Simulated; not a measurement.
# Ca2CdPd2: the cost of one run

Method: DFT PBE, scalar-relativistic, plane waves, PAW.

### Step 1. The starting structure

The structure is orthorhombic, space group Immm (No. 71). Conventional cell: a = 4.476 Å, b = 5.905 Å, c = 8.615 Å, α = 90.00°, β = 90.00°, γ = 90.00°. Around Ca (site symmetry mm2) lie 6 Pd at 3.03 to 3.14 Å and 4 Cd at 3.41 to 3.42 Å and 1 Ca at 3.47 Å. Cd (site symmetry mmm) is surrounded by 4 Pd at 2.75 Å. Around Pd (site symmetry m2m) lie 2 Pd at 2.71 to 3.19 Å and 2 Cd at 2.75 Å and 6 Ca at 3.03 to 3.14 Å.

As a file:

```
CELL_PARAMETERS angstrom
-2.23785 2.95230 4.30748
2.23785 -2.95230 4.30748
2.23785 2.95230 -4.30748
ATOMIC_POSITIONS crystal
Ca 0.70146 0.20146 0.50000
Ca 0.29854 0.79854 0.50000
Cd 0.00000 0.00000 0.00000
Pd 0.72973 0.50000 0.22973
Pd 0.27027 0.50000 0.77027
```

(A quick probe on a coarse mesh, which set the mesh and smearing, is not shown.)

### Step 3. Full relaxation

input.yaml

```yaml
crystal:
  lattice:
    - [-2.23785393, 2.95229703, 4.30747683]
    - [2.23785393, -2.95229703, 4.30747683]
    - [2.23785393, 2.95229703, -4.30747683]
  atoms:
    - { symbol: Ca, position: [0.70146416, 0.20146416, 0.5] }
    - { symbol: Ca, position: [0.29853584, 0.79853584, 0.5] }
    - { symbol: Cd, position: [0.0, 0.0, 0.0] }
    - { symbol: Pd, position: [0.72973382, 0.5, 0.22973382] }
    - { symbol: Pd, position: [0.27026618, 0.5, 0.77026618] }
basis:
  ecutwfc: 420
kpoints:
  mp_grid: { grid: [10, 10, 10] }
hamiltonian:
  xc: pbe
scf:
  occupations: { method: gaussian, width: 0.1 }
output:
  forces: true
  stress: true
  eigenvalues: true
relax:
  adjacent_minimum: "off"
  f_tol: 0.01
  max_steps: 80
  cell: { stress_tol: 0.05 }
```

Run with:

```
$ dft run input.yaml --threads 1 --pin off --max-ram 2560MiB --backend cpu --events-out ev --progress --plain --runs-dir out
```

**Question.** How long does this run take on 1 thread of AMD EPYC (Zen 3), shared host, and how much memory does it need?

About 8 min, with a peak of 0.87 GiB.
